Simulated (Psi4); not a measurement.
# BI3 (boron triiodide) at wB97M-V/def2-SVP (core potential)

Aim: the vertical ionisation energy of BI3 (boron triiodide) at wB97M-V/def2-SVP (core potential), from 2 runs. The job is set up through a QCSchema input.

The results are computed with Psi4 1.11.

1 further run of the same task is left out (set aside as unsound or not needed).

**1. The structure to begin with**

BI3: 4 atoms, total charge 0, spin state singlet. SMILES: `IB(I)I`. The coordinates come from a PBE0-D4/def2-TZVP relaxation.

Bond lengths: I1–B2 2.110 Å, B2–I3 2.110 Å, B2–I4 2.110 Å. Angles: I1–B2–I3 120.0°, I1–B2–I4 120.0°, I3–B2–I4 120.0°.

**2. A single-point energy at wB97M-V/def2-SVP (core potential)**

File bi3.json:

```json
{
  "schema_name": "qcschema_input",
  "schema_version": 1,
  "molecule": {
    "schema_name": "qcschema_molecule",
    "schema_version": 2,
    "symbols": ["I", "B", "I", "I"],
    "geometry": [-2.47270663, -0.55784715, 3.05304153, 0.02626719, -0.02853486, -0.0096376, 3.54663799, -1.9016314, -0.0572587, -0.9949408, 2.37406293, -3.02450666],
    "molecular_charge": 0,
    "molecular_multiplicity": 1,
    "fix_symmetry": "c1"
  },
  "driver": "energy",
  "model": {
    "method": "wb97m-v",
    "basis": "def2-SVP"
  },
  "keywords": {
    "puream": true,
    "e_convergence": 1e-09,
    "d_convergence": 1e-08,
    "scf_type": "pk",
    "dft_radial_points": 99,
    "dft_spherical_points": 590
  }
}
```

Started as:

```console
$ psi4 --qcschema bi3.json -n 1 --memory 1600MB
```

stdout, cut to the lines that bear on the results:

```text
[...]
    !!!  WARNING: ECP capability is in beta. Please check occupations closely.  !!!
[...]
  Running in c1 symmetry.
[...]
  Nuclear repulsion =  365.474936536145492
[...]
  Multiplicity = 1
[...]
  Nalpha       = 40
  Nbeta        = 40
[...]
    Number of basis functions: 92
[...]
   @RKS iter   1:  -917.68647945191151   -9.11792e+00   6.72257e-03 ADIIS/DIIS
[...]
   @RKS iter  12:  -917.94264009904805   -1.10276e-11   5.44191e-09 DIIS
[...]
    Orbital Energies [Eh]
    ---------------------
    Doubly Occupied:
       1A     -7.047436     2A     -7.027299     3A     -7.027291
       4A     -7.027288     5A     -5.036772     6A     -5.036765
       7A     -5.036761     8A     -5.027592     9A     -5.027584
      10A     -5.027579    11A     -5.024715    12A     -5.024707
      13A     -5.024703    14A     -2.056788    15A     -2.056778
      16A     -2.056773    17A     -2.053767    18A     -2.053759
      19A     -2.053756    20A     -2.051460    21A     -2.051454
      22A     -2.051400    23A     -2.043549    24A     -2.043521
      25A     -2.043515    26A     -2.043403    27A     -2.043396
      28A     -2.043376    29A     -0.873497    30A     -0.826735
      31A     -0.826729    32A     -0.576113    33A     -0.473310
      34A     -0.473309    35A     -0.433658    36A     -0.373208
[...]
  @RKS Final Energy:  -917.94264009904805
   => Energetics <=
    Nuclear Repulsion Energy =            365.4749365361454920
    One-Electron Energy =               -2316.0578949896203085
    Two-Electron Energy =                1082.4716230523356444
    DFT Exchange-Correlation Energy =     -50.1320256733555993
    Empirical Dispersion Energy =           0.0000000000000000
    VV10 Nonlocal Energy =                  0.3007209754468803
    Total Energy =                       -917.9426400990480488
[...]
 Multipole Moments:
 ------------------------------------------------------------------------------------
     Multipole            Electronic (a.u.)      Nuclear  (a.u.)        Total (a.u.)
 ------------------------------------------------------------------------------------
 L = 1.  Multiply by 2.5417464519 to convert [e a0] to [Debye]
 Dipole X            :          0.0003368           -0.0001733            0.0001635
 Dipole Y            :          0.0001147           -0.0001733           -0.0000586
 Dipole Z            :          0.0001388           -0.0001733           -0.0000345
 Magnitude           :                                                    0.0001771
[...]
```

The result, in JSON:

```text
{
 "driver": "energy",
 "model": {
  "method": "wb97m-v",
  "basis": "def2-SVP"
 },
 "success": true,
 "return_result": -917.942640099048,
 "properties": {
  "calcinfo_nbasis": 92,
  "calcinfo_nmo": 92,
  "calcinfo_nalpha": 40,
  "calcinfo_nbeta": 40,
  "calcinfo_natom": 4,
  "nuclear_repulsion_energy": 365.4749365361455,
  "return_energy": -917.942640099048,
  "scf_one_electron_energy": -2316.0578949896203,
  "scf_two_electron_energy": 1082.4716230523356,
  "scf_vv10_energy": 0.30072097544688026,
  "scf_xc_energy": -50.1320256733556,
  "scf_dipole_moment": [0.000163481493450357, -5.861508005322591e-05, -3.452733283881848e-05],
  "scf_total_energy": -917.942640099048,
  "scf_iterations": 12
 }
}
```

It took 25 s on 1 thread of AMD EPYC 9R45 (Zen 5), shared host; peak memory 0.94 GiB.

**3. The doublet cation at the same level**

bi3.json: that of step 2 with these lines changed.

```diff
@@ -8,4 +8,4 @@
     "geometry": [-2.47270663, -0.55784715, 3.05304153, 0.02626719, -0.02853486, -0.0096376, 3.54663799, -1.9016314, -0.0572587, -0.9949408, 2.37406293, -3.02450666],
-    "molecular_charge": 0,
-    "molecular_multiplicity": 1,
+    "molecular_charge": 1,
+    "molecular_multiplicity": 2,
     "fix_symmetry": "c1"
@@ -18,2 +18,3 @@
   "keywords": {
+    "reference": "uks",
     "puream": true,
@@ -23,3 +24,4 @@
     "dft_radial_points": 99,
-    "dft_spherical_points": 590
+    "dft_spherical_points": 590,
+    "maxiter": 200
   }
```

Started as:

```console
$ psi4 --qcschema bi3.json -n 1 --memory 1600MB
```

stdout, cut to the lines that bear on the results:

```text
[...]
    !!!  WARNING: ECP capability is in beta. Please check occupations closely.  !!!
[...]
  Running in c1 symmetry.
[...]
  Nuclear repulsion =  365.474936536145492
[...]
  Multiplicity = 2
[...]
  Nalpha       = 40
  Nbeta        = 39
[...]
    Number of basis functions: 92
[...]
   @UKS iter   1:  -917.43336834151421   -8.86481e+00   5.40544e-03 ADIIS/DIIS
[...]
   @UKS iter  24:  -917.59154642472924   -3.24007e-11   8.89831e-09 DIIS
[...]
   @S^2 Observed:                7.558194984E-01
[...]
  @UKS Final Energy:  -917.59154642472924
   => Energetics <=
    Nuclear Repulsion Energy =            365.4749365361454920
    One-Electron Energy =               -2299.8400715399070577
    Two-Electron Energy =                1066.4578410811002414
    DFT Exchange-Correlation Energy =     -49.9830814849934768
    Empirical Dispersion Energy =           0.0000000000000000
    VV10 Nonlocal Energy =                  0.2988289829257088
    Total Energy =                       -917.5915464247292448
[...]
 Multipole Moments:
 ------------------------------------------------------------------------------------
     Multipole            Electronic (a.u.)      Nuclear  (a.u.)        Total (a.u.)
 ------------------------------------------------------------------------------------
 L = 1.  Multiply by 2.5417464519 to convert [e a0] to [Debye]
 Dipole X            :          0.0001857           -0.0001733            0.0000124
 Dipole Y            :          0.0000821           -0.0001733           -0.0000912
 Dipole Z            :          0.0003242           -0.0001733            0.0001509
 Magnitude           :                                                    0.0001768
[...]
```

The result, in JSON:

```text
{
 "driver": "energy",
 "model": {
  "method": "wb97m-v",
  "basis": "def2-SVP"
 },
 "success": true,
 "return_result": -917.5915464247292,
 "properties": {
  "calcinfo_nbasis": 92,
  "calcinfo_nmo": 92,
  "calcinfo_nalpha": 40,
  "calcinfo_nbeta": 39,
  "calcinfo_natom": 4,
  "nuclear_repulsion_energy": 365.4749365361455,
  "return_energy": -917.5915464247292,
  "scf_one_electron_energy": -2299.840071539907,
  "scf_two_electron_energy": 1066.4578410811002,
  "scf_vv10_energy": 0.2988289829257088,
  "scf_xc_energy": -49.98308148499348,
  "scf_dipole_moment": [1.2375171309392252e-05, -9.121471577111517e-05, 0.00015089346476581528],
  "scf_total_energy": -917.5915464247292,
  "scf_iterations": 24
 }
}
```

It took 56 s on 1 thread of AMD EPYC 9R45 (Zen 5), shared host; peak memory 0.94 GiB.

**4. What came out**

Level: wB97M-V/def2-SVP (core potential).

| quantity | value |
| --- | --- |
| singlet BI3: total energy | -917.94264 Eh |
| singlet BI3: dipole moment | 0.00 D |
| singlet BI3: HOMO energy | -9.39 eV |
| singlet BI3: LUMO energy | -0.57 eV |
| singlet BI3: HOMO–LUMO gap | 8.82 eV |
| doublet cation: total energy | -917.59155 Eh |
| doublet cation: HOMO energy (highest over α and β) | -14.46 eV |
| doublet cation: LUMO energy (lowest over α and β) | -9.70 eV |
| doublet cation: ⟨S²⟩ | 0.756 |
| vertical ionisation energy (to the doublet cation) | 9.554 eV |

The vertical ionisation energy comes to 9.55 eV (922 kJ/mol). −ε(HOMO) before ionisation, 9.39 eV, is 0.16 eV below this ionisation energy.
